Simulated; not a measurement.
**HfPb3: which structure is lowest**

Aim: relax 2 candidate structures of HfPb3 by the same steps and rank them by energy.

Program: an electronic-structure code. Level of theory: DFT PBE, scalar-relativistic, plane waves, PAW. These are calculated values, not measurements.

1 further run of the same task is left out (it didn't finish).

### Step 1. Starting point

Symmetry: Fm-3m, No. 225, cubic system. Conventional cell: a = 8.002 Å, b = 8.002 Å, c = 8.002 Å, α = 90.00°, β = 90.00°, γ = 90.00°. Around Hf (site symmetry m-3m) lie 8 Pb at 3.46 Å. Pb (site symmetry m-3m) has 8 Pb at 3.46 Å as nearest neighbours. Around Pb (site symmetry -43m) lie 4 Hf at 3.46 Å and 4 Pb at 3.46 Å.

Coordinates:

```
Hf Pb
1.0
     0.00000    4.00080    4.00080
     4.00080    0.00000    4.00080
     4.00080    4.00080    0.00000
Hf Pb
1 3
Direct
  0.00000 0.00000 0.00000
  0.50000 0.50000 0.50000
  0.25000 0.25000 0.25000
  0.75000 0.75000 0.75000
```

This is candidate A: BiF3 (D0_3) type (Fm-3m, No. 225).

### Step 2. A first look at the start (candidate A)

input.yaml reads:

```yaml
crystal:
  lattice:
    - [0.0, 4.0008027683, 4.0008027683]
    - [4.0008027683, 0.0, 4.0008027683]
    - [4.0008027683, 4.0008027683, 0.0]
  atoms:
    - { symbol: Hf, position: [0.0, 0.0, 0.0] }
    - { symbol: Pb, position: [0.5, 0.5, 0.5] }
    - { symbol: Pb, position: [0.25, 0.25, 0.25] }
    - { symbol: Pb, position: [0.75, 0.75, 0.75] }
basis:
  ecutwfc: 420
kpoints:
  mp_grid: { grid: [4, 4, 4] }
hamiltonian:
  xc: pbe
scf:
  occupations: { method: gaussian, width: 0.1 }
  lower_state_search: "off"
output:
  forces: true
  stress: true
  eigenvalues: true
```

Launch:

```console
$ dft run input.yaml --threads 1 --pin off --max-ram 2560MiB --backend cpu --events-out ev --progress --plain --runs-dir out
```

Log, shortened:

```text
Warning: RAYON_NUM_THREADS=1 ignored (pool sized by the plan → 1); use --threads N
[...]
Pseudopotentials: kind: paw
Pseudopotential: Hf, paw, valence charge 26, recommended cutoff 420 eV (normal), Hf.paw
Pseudopotential: Pb, paw, valence charge 14, recommended cutoff 420 eV (normal), Pb.paw
Functional definition: PBE
[...]
Crystal: 4 atoms, lattice volume = 128.077 Å³
Basis set: ecut = 420 eV, 2445 PW (Γ), exchange–correlation on 80×80×80 points (8 copies of the dense FFT grid, shifted against one another)
Bands: 41, of which v1, the nominal top of the filled ones, is band 34 counted from 1 (33 counted from 0)
Symmetry: 48 space group operations
Space group: Fm-3m (ITA 225), of the structure as read, at distance tolerance 5.0e-5 Å
[...]
SCF converged after 7 iterations
Free energy (F): -51439.029056 eV
[...]
E sigma→0 (E₀):  -51439.022085 eV
Entropy (-TS):   -0.013941 eV (-3.485 meV/atom)
Fermi energy:    10.851333 eV
[...]
--- Forces (eV/Å), atoms counted from 1 ---
  atom   1  Hf    -0.00000000     0.00000000    -0.00000000
  atom   2  Pb     0.00000000    -0.00000000     0.00000000
  atom   3  Pb    -0.00000000     0.00000000     0.00000000
  atom   4  Pb    -0.00000000     0.00000000     0.00000000
[...]
--- Stress (GPa, compression-positive) ---
       -5.096896       0.000000       0.000000
        0.000000      -5.096896       0.000000
        0.000000       0.000000      -5.096896
  P = ⅓ Tr σ = -5.0969 GPa (-50.969 kbar)
--- Band table (eV; the first three rows and the last of 8) ---
[...]
```

It took 2.7 s on 1 thread of Intel Xeon Platinum 8488C (Sapphire Rapids), shared host; peak memory 0.43 GiB.

The probe gives pressure -5.1 GPa, largest force 0.00 eV/Å, gap on this mesh none (metal). With stress or forces this large, a rough relaxation on a coarse mesh goes ahead of the careful one.

### Step 3. Coarse relaxation (candidate A)

Edit input.yaml of step 2 so:

```diff
@@ -23 +23,6 @@
   eigenvalues: true
+relax:
+  adjacent_minimum: "off"
+  f_tol: 0.04
+  max_steps: 70
+  cell: { stress_tol: 0.4 }
```

Launch:

```console
$ dft run input.yaml --threads 1 --pin off --max-ram 2560MiB --backend cpu --events-out ev --progress --plain --runs-dir out
```

Log:

```text
Warning: RAYON_NUM_THREADS=1 ignored (pool sized by the plan → 1); use --threads N
Engine: dft, x86_64-unknown-linux-gnu
[... 4 set-up lines as earlier in the session ...]
  parameter kappa = 0.804
  parameter beta = 0.06672455060314922
  exchange = pbe_x(kappa = kappa, mu = beta*pi^2/3)
  correlation = pbe_c(beta = beta)
Crystal: 4 atoms, lattice volume = 128.077 Å³
Basis set: ecut = 420 eV, 2445 PW (Γ), exchange–correlation on 80×80×80 points (8 copies of the dense FFT grid, shifted against one another)
Bands: 41, of which v1, the nominal top of the filled ones, is band 34 counted from 1 (33 counted from 0)
[... 2 set-up lines as earlier in the session ...]
k-points: 8 of 64
Non-local potential: Hf, projectors of the file, l = 0: 3, l = 1: 2, l = 2: 2, l = 3: 3
Non-local potential: Pb, projectors of the file, l = 0: 2, l = 1: 2, l = 2: 2, l = 3: 2
PAW form: soft (Blöchl's): semilocal exchange-correlation on the pseudo side does not see the compensation charge
PAW one-centre angular grid: Hf, 590 points (default); XC on 64 Gauss nodes
PAW one-centre angular grid: Pb, 590 points (default); XC on 64 Gauss nodes
Initial density: superposition of atomic densities (neutral atoms: chi_scale 0, normalization atom), corrected by the library's trained network
Initial wavefunctions: pseudopotential atomic-orbital guess
Functional: x = pbe(κ = 0.804, μ = 0.2195149727645171), c = pbe(β = 0.06672455060314922)
SCF iter   1: F=—  HF=-51439.040791 eV  |F-HF|=—  |Δ(HF+E_count)|=         —  Δρ=4.17e-3  dr2=7.57e-2  ethr=1.77e-3  ⟨swp⟩=6.6  Hψ=1281  notcnv=0
preconditioner: auto → Resta (q_TF=auto, 2.455 Å⁻¹)  ε∞=4.1  [insulator: Δε(μ)=0.223 eV  Ē_g=14.354 eV  σ=0.100 eV  W_gap=0.85  n_scr=26 (ndim 8)  ℏωp=25.4 eV  f_vac=0.000  D(μ)=2.48/eV (n_scr^D=14)  ε∞_Penn≈4.1]
SCF iter   2: F=—  HF=-51439.029108 eV  |F-HF|=—  |Δ(HF+E_count)|=   1.17e-2  Δρ=1.34e-3  dr2=1.82e-3  ethr=1.11e-4  ⟨swp⟩=1.6  Hψ=403  notcnv=0
SCF iter   3: F=—  HF=-51439.028946 eV  |F-HF|=—  |Δ(HF+E_count)|=   1.62e-4  Δρ=6.18e-4  dr2=3.16e-4  ethr=2.67e-6  ⟨swp⟩=2.2  Hψ=583  notcnv=0
SCF iter   4: F=—  HF=-51439.029033 eV  |F-HF|=—  |Δ(HF+E_count)|=   8.72e-5  Δρ=3.74e-4  dr2=1.20e-4  ethr=4.65e-7  ⟨swp⟩=2.0  Hψ=583  notcnv=0
SCF iter   5: F=—  HF=-51439.029053 eV  |F-HF|=—  |Δ(HF+E_count)|=   2.01e-5  Δρ=7.21e-5  dr2=5.63e-6  ethr=1.77e-7  ⟨swp⟩=2.1  Hψ=582  notcnv=0
SCF iter   6: F=—  HF=-51439.029056 eV  |F-HF|=—  |Δ(HF+E_count)|=   2.63e-6  Δρ=1.94e-5  dr2=4.66e-7  ethr=8.28e-9  ⟨swp⟩=2.0  Hψ=590  notcnv=0
SCF iter   7: F=-51439.029056 eV  HF=-51439.029056 eV  |F-HF|=1.55e-9  |Δ(HF+E_count)|=   1.28e-7  Δρ=2.64e-6  dr2=8.32e-9  ethr=1.47e-10  ⟨swp⟩=9.2  Hψ=1697  notcnv=0
SCF 1 converged in 7 iterations: F = -51439.029056 eV  dr2 = 8.32e-9
relax step   1: F+E_penalty+E_count = -51439.02905563 eV  Δ(F+E_penalty+E_count) = +0.000e0 eV  max|allowed force component| = 3.469e-17 eV/Å  Δτ_max = 0.0000 Å  P = -5.097 GPa  Ω = 128.077 Å³  (7 SCF iters, dr2 threshold 1.00e-7 eV, accepted)
Crystal: 4 atoms, lattice volume = 111.509 Å³
Basis set: ecut = 420 eV, 2133 PW (Γ), exchange–correlation on 80×80×80 points (8 copies of the dense FFT grid, shifted against one another)
Initial density: handed on by an earlier stage of this run
Initial wavefunctions: those handed on with the density
iter 1 solved again at ethr=8.09e-4 eV; its pass at ethr=3.10e-3 eV (dr2=5.50e-1 eV) is discarded
SCF iter   1: F=—  HF=-51439.380660 eV  |F-HF|=—  |Δ(HF+E_count)|=         —  Δρ=1.20e-2  dr2=5.48e-1  ethr=8.09e-4  ⟨swp⟩=1.0  Hψ=1876  notcnv=0
preconditioner: auto → Resta (q_TF=auto, 2.512 Å⁻¹)  ε∞=4.5  [insulator: Δε(μ)=0.160 eV  Ē_g=14.509 eV  σ=0.100 eV  W_gap=0.74  n_scr=26 (ndim 8)  ℏωp=27.2 eV  f_vac=0.000  D(μ)=3.69/eV (n_scr^D=26)  ε∞_Penn≈4.5]
SCF iter   2: F=—  HF=-51439.300390 eV  |F-HF|=—  |Δ(HF+E_count)|=   8.03e-2  Δρ=6.00e-3  dr2=1.30e-1  ethr=8.06e-4  ⟨swp⟩=2.1  Hψ=397  notcnv=0
SCF iter   3: F=—  HF=-51439.277339 eV  |F-HF|=—  |Δ(HF+E_count)|=   2.31e-2  Δρ=1.31e-3  dr2=3.65e-3  ethr=1.91e-4  ⟨swp⟩=2.0  Hψ=489  notcnv=0
SCF iter   4: F=—  HF=-51439.273832 eV  |F-HF|=—  |Δ(HF+E_count)|=   3.51e-3  Δρ=6.99e-4  dr2=4.26e-4  ethr=5.36e-6  ⟨swp⟩=2.4  Hψ=643  notcnv=0
SCF iter   5: F=—  HF=-51439.274094 eV  |F-HF|=—  |Δ(HF+E_count)|=   2.62e-4  Δρ=1.83e-4  dr2=5.45e-5  ethr=6.26e-7  ⟨swp⟩=2.0  Hψ=598  notcnv=0
SCF iter   6: F=—  HF=-51439.274091 eV  |F-HF|=—  |Δ(HF+E_count)|=   2.48e-6  Δρ=3.11e-5  dr2=1.19e-6  ethr=8.02e-8  ⟨swp⟩=2.0  Hψ=537  notcnv=0
SCF iter   7: F=-51439.274091 eV  HF=-51439.274092 eV  |F-HF|=2.96e-7  |Δ(HF+E_count)|=   2.82e-7  Δρ=7.76e-6  dr2=7.83e-8  ethr=5.88e-10  ⟨swp⟩=8.1  Hψ=1482  notcnv=0
SCF 2 converged in 7 iterations: F = -51439.274091 eV  dr2 = 7.83e-8
relax step   2: F+E_penalty+E_count = -51439.27409132 eV  Δ(F+E_penalty+E_count) = -2.450e-1 eV  max|allowed force component| = 7.864e-17 eV/Å  Δτ_max = 0.0000 Å  P = +1.291 GPa  Ω = 111.509 Å³  energy of the carried Pulay correction = +2.506e-3 eV  (7 SCF iters, dr2 threshold 4.00e-7 eV, accepted)
Crystal: 4 atoms, lattice volume = 114.501 Å³
Basis set: ecut = 420 eV, 2229 PW (Γ), exchange–correlation on 80×80×80 points (8 copies of the dense FFT grid, shifted against one another)
iter 1 solved again at ethr=3.30e-5 eV; its pass at ethr=3.10e-3 eV (dr2=2.24e-2 eV) is discarded
SCF iter   1: F=—  HF=-51439.287416 eV  |F-HF|=—  |Δ(HF+E_count)|=         —  Δρ=2.41e-3  dr2=2.35e-2  ethr=3.30e-5  ⟨swp⟩=1.0  Hψ=1587  notcnv=0
preconditioner: auto → Resta (q_TF=auto, 2.501 Å⁻¹)  ε∞=4.4  [insulator: Δε(μ)=0.243 eV  Ē_g=14.595 eV  σ=0.100 eV  W_gap=0.87  n_scr=26 (ndim 8)  ℏωp=26.9 eV  f_vac=0.000  D(μ)=2.41/eV (n_scr^D=14)  ε∞_Penn≈4.4]
SCF iter   2: F=—  HF=-51439.282792 eV  |F-HF|=—  |Δ(HF+E_count)|=   4.62e-3  Δρ=5.05e-4  dr2=2.02e-4  ethr=3.30e-5  ⟨swp⟩=2.0  Hψ=358  notcnv=0
SCF iter   3: F=—  HF=-51439.282623 eV  |F-HF|=—  |Δ(HF+E_count)|=   1.70e-4  Δρ=2.50e-4  dr2=8.74e-5  ethr=2.96e-7  ⟨swp⟩=3.0  Hψ=668  notcnv=0
SCF iter   4: F=—  HF=-51439.282573 eV  |F-HF|=—  |Δ(HF+E_count)|=   5.03e-5  Δρ=1.71e-4  dr2=2.24e-5  ethr=1.29e-7  ⟨swp⟩=2.0  Hψ=599  notcnv=0
SCF iter   5: F=—  HF=-51439.282583 eV  |F-HF|=—  |Δ(HF+E_count)|=   1.04e-5  Δρ=3.54e-5  dr2=9.05e-7  ethr=3.29e-8  ⟨swp⟩=2.0  Hψ=600  notcnv=0
SCF iter   6: F=-51439.282581 eV  HF=-51439.282581 eV  |F-HF|=2.85e-8  |Δ(HF+E_count)|=   1.63e-6  Δρ=5.51e-6  dr2=3.14e-8  ethr=5.88e-10  ⟨swp⟩=6.9  Hψ=1476  notcnv=0
SCF 3 converged in 6 iterations: F = -51439.282581 eV  dr2 = 3.14e-8
relax step   3: F+E_penalty+E_count = -51439.28258127 eV  Δ(F+E_penalty+E_count) = -8.490e-3 eV  max|allowed force component| = 1.781e-16 eV/Å  Δτ_max = 0.0000 Å  P = -0.289 GPa  Ω = 114.501 Å³  energy of the carried Pulay correction = +2.009e-3 eV  (6 SCF iters, dr2 threshold 4.00e-7 eV, accepted)
Initial wavefunctions: pseudopotential atomic-orbital guess (no wavefunctions were taken with the density)
iter 1 solved again at ethr=5.54e-8 eV; its pass at ethr=3.10e-3 eV (dr2=3.77e-5 eV) is discarded
SCF iter   1: F=—  HF=-51439.280878 eV  |F-HF|=—  |Δ(HF+E_count)|=         —  Δρ=1.46e-4  dr2=4.41e-6  ethr=5.54e-8  ⟨swp⟩=3.8  Hψ=2257  notcnv=0
preconditioner: auto → Resta (q_TF=auto, 2.501 Å⁻¹)  ε∞=4.4  [insulator: Δε(μ)=0.226 eV  Ē_g=14.567 eV  σ=0.100 eV  W_gap=0.86  n_scr=26 (ndim 8)  ℏωp=26.9 eV  f_vac=0.000  D(μ)=2.51/eV (n_scr^D=14)  ε∞_Penn≈4.4]
SCF iter   2: F=—  HF=-51439.280881 eV  |F-HF|=—  |Δ(HF+E_count)|=   3.02e-6  Δρ=8.13e-5  dr2=2.41e-6  ethr=6.48e-9  ⟨swp⟩=2.5  Hψ=606  notcnv=0
SCF iter   3: F=—  HF=-51439.280881 eV  |F-HF|=—  |Δ(HF+E_count)|=   3.49e-7  Δρ=3.90e-5  dr2=4.03e-7  ethr=3.54e-9  ⟨swp⟩=2.0  Hψ=588  notcnv=0
SCF iter   4: F=—  HF=-51439.280881 eV  |F-HF|=—  |Δ(HF+E_count)|=   2.03e-7  Δρ=1.04e-5  dr2=3.22e-8  ethr=5.93e-10  ⟨swp⟩=2.0  Hψ=445  notcnv=0
SCF iter   5: F=-51439.280881 eV  HF=-51439.280881 eV  |F-HF|=1.24e-10  |Δ(HF+E_count)|=   2.01e-8  Δρ=1.07e-6  dr2=6.57e-10  ethr=3.76e-12  ⟨swp⟩=4.2  Hψ=1456  notcnv=0
SCF 4 converged in 5 iterations: F = -51439.280881 eV  dr2 = 6.57e-10
relax step   4: F+E_penalty+E_count = -51439.28088145 eV  Δ(F+E_penalty+E_count) = +1.700e-3 eV  max|allowed force component| = 8.095e-17 eV/Å  Δτ_max = 0.0000 Å  P = -0.300 GPa  Ω = 114.501 Å³  stress off target by 3.00e-1 GPa  SCF on the basis re-selected at this cell (its energy is not comparable with the rows above)  (5 SCF iters)
basis re-selected at this cell: Δ(F+E_penalty+E_count) = +1.700e-3 eV, ΔP = -0.010 GPa vs the last step (what re-selecting the basis moved, of the pressure what is left beyond the Pulay correction that the steps carried, after the strain that the cell walked since its last selection, with what the two solves' SCF thresholds leave and, on support functions, any second-order correction that the steps lacked; it is no measure of the basis error at this ecutwfc). This SCF's stress stands 3.00e-1 GPa from its target on what of the cell is left free (relax.cell.stress_tol is 4.00e-1 GPa) and its largest allowed force component is 8.10e-17 eV/Å (relax.f_tol is 4.00e-2 eV/Å): within both
SCF converged after 5 iterations
Free energy (F): -51439.280881 eV
Harris-Foulkes:  -51439.280881 eV  (|F-HF|=1.24e-10)
Internal energy: -51439.268312 eV  (E = F + TS)
E sigma→0 (E₀):  -51439.274597 eV
Entropy (-TS):   -0.012569 eV (-3.142 meV/atom)
Fermi energy:    12.517072 eV
--- Per-component energies (eV) ---
  E_band       = -217.858694
  E_kinetic    = 1288.001650
  E_local      = -9323.559414  (includes V_loc(G=0)·N_el)
  E_nonlocal   = -196.215387
  E_hartree    = 4128.857448
  E_xc         = -959.928099
  E_vxc        = -660.641725  (∫ρ·V_xc dr)
  E_paw        = -38145.575580  (= ΣΔE_a)
  E_vpaw       = 416.840126  (= ΣTr[D̂ρ^β])
  E_aug_tail   = 0.000152  (compensation charges beyond the density's cutoff)
  E_ewald      = -8230.849082
  E_smearing   = -0.012569  (= −TS)
  E_closure    = -0.000000  (closes the sum)
  Σ components = -51439.280881   (vs F -51439.280881, Δ=0.00e0)
--- Forces (eV/Å), atoms counted from 1 ---
  atom   1  Hf    -0.00000000     0.00000000    -0.00000000
  atom   2  Pb     0.00000000    -0.00000000     0.00000000
  atom   3  Pb    -0.00000000     0.00000000     0.00000000
  atom   4  Pb     0.00000000    -0.00000000     0.00000000
  max |Σ_I F_I| component: 3.70e-17 eV/Å
--- Stress (GPa, compression-positive) ---
       -0.299968      -0.000000      -0.000000
       -0.000000      -0.299968      -0.000000
       -0.000000      -0.000000      -0.299968
  P = ⅓ Tr σ = -0.3000 GPa (-3.000 kbar)
--- Band table (eV; the first three rows and the last of 8) ---
  k-point 0: bands = ["-50.7992", "-19.3700", "-19.3700", "-19.3700", "-4.2903", "-4.2903", "-4.2903", "-4.2784", "-4.2784", "-4.0483", "-4.0483", "-4.0483", "-3.9851", "-3.9851", "-3.9035", "-3.9035", "-3.9035", "-3.8827", "-3.8827", "-0.7816", "-0.7816", "-0.7816", "-0.7714", "-0.7714", "-0.7714", "-0.7644", "1.3132", "5.8598", "7.0383", "10.3144", "10.3144", "10.3144", "12.0520", "12.0520", "12.0520", "12.9734", "12.9734", "14.3854", "14.3854", "14.3854", "14.6175"]
  k-point 1: bands = ["-50.7992", "-19.3706", "-19.3701", "-19.3701", "-4.3068", "-4.3068", "-4.2962", "-4.2539", "-4.2539", "-4.0305", "-4.0305", "-4.0099", "-3.9841", "-3.9841", "-3.9467", "-3.9217", "-3.9217", "-3.8882", "-3.8882", "-0.7816", "-0.7812", "-0.7812", "-0.7714", "-0.7714", "-0.7714", "-0.7630", "1.7996", "5.0945", "6.3543", "10.1449", "10.1449", "10.6459", "11.6957", "11.6957", "12.0809", "13.6585", "13.6585", "14.2551", "14.3153", "14.3153", "16.1969"]
  k-point 2: bands = ["-50.7992", "-19.3712", "-19.3702", "-19.3702", "-4.3222", "-4.3222", "-4.2884", "-4.2263", "-4.2263", "-4.0125", "-4.0123", "-4.0123", "-3.9752", "-3.9752", "-3.9636", "-3.9520", "-3.9520", "-3.8939", "-3.8939", "-0.7816", "-0.7809", "-0.7809", "-0.7714", "-0.7714", "-0.7714", "-0.7616", "2.8711", "3.6278", "6.0267", "9.9081", "9.9081", "10.0494", "12.0551", "12.0551", "12.8154", "12.8154", "14.3991", "14.4444", "15.3155", "15.3155", "15.8570"]
  k-point 7: bands = ["-50.7992", "-19.3708", "-19.3708", "-19.3703", "-4.3292", "-4.3064", "-4.3064", "-4.2354", "-4.2117", "-4.0341", "-4.0215", "-4.0215", "-4.0035", "-3.9873", "-3.9365", "-3.9365", "-3.9170", "-3.9170", "-3.8681", "-0.7813", "-0.7813", "-0.7806", "-0.7716", "-0.7713", "-0.7713", "-0.7607", "3.9182", "4.0944", "4.0944", "7.9260", "10.8916", "10.8916", "11.9527", "12.3802", "12.7014", "13.6695", "14.3020", "14.3020", "15.1970", "16.0335", "17.4185"]
--- Relaxed structure (3 steps of the walk, 3 accepted, 1 SCFs on fresh bases) ---
  F+E_penalty+E_count = -51439.28088145 eV   max|allowed force component| = 8.095e-17 eV/Å   (the final SCF, on the basis selected at the relaxed cell)
  cell:  # Å, volume = 114.5012 Å³
    - [-6.114446439474709e-34, 3.8541333587372, 3.8541333587372]
    - [3.8541333587372, -1.7069496310200225e-33, 3.8541333587372]
    - [3.8541333587372, 3.8541333587372, -2.8024546180925743e-34]
  atoms:
    - { symbol: Hf, position: [-9.386397772921513e-34, 8.1879475197111e-34, 7.2690520849796845e-34] }
    - { symbol: Pb, position: [0.49999999999999994, 0.49999999999999994, 0.49999999999999994] }
    - { symbol: Pb, position: [0.24999999999999997, 0.24999999999999997, 0.24999999999999997] }
    - { symbol: Pb, position: [0.7499999999999999, 0.7499999999999999, 0.7499999999999999] }
```

It took 12 s on 1 thread of Intel Xeon Platinum 8488C (Sapphire Rapids), shared host; peak memory 0.45 GiB.

The steps of the relaxation:

```csv
step,E - E(step 1) (eV/cell),largest force component (eV/Å),pressure (GPa),volume (Å³)
1,0.0000,0.0000,-5.10,128.08
2,-0.2450,0.0000,1.29,111.51
3,-0.2535,0.0000,-0.29,114.50
4,-0.2518,0.0000,-0.30,114.50
```

Step 1 is the start. Step 4 repeats the geometry before it on a plane-wave basis chosen anew for that cell, so its energy need not be comparable with the rows above.

Lengths and angles in the start's conventional setting:

|  | before | after | change |
| --- | --- | --- | --- |
| a (Å) | 8.002 | 7.708 | -3.7 % |
| b (Å) | 8.002 | 7.708 | -3.7 % |
| c (Å) | 8.002 | 7.708 | -3.7 % |
| volume (Å³/atom) | 32.02 | 28.63 | -10.6 % |
| shortest distance (Å) | 3.465 | 3.338 | -3.7 % |
| space group (0.01 Å) | Fm-3m | Fm-3m | same |

Forces and stress were held to the start's 48 operations: a distortion of lower symmetry was not tested.

(Continued in part 2 of 3.)
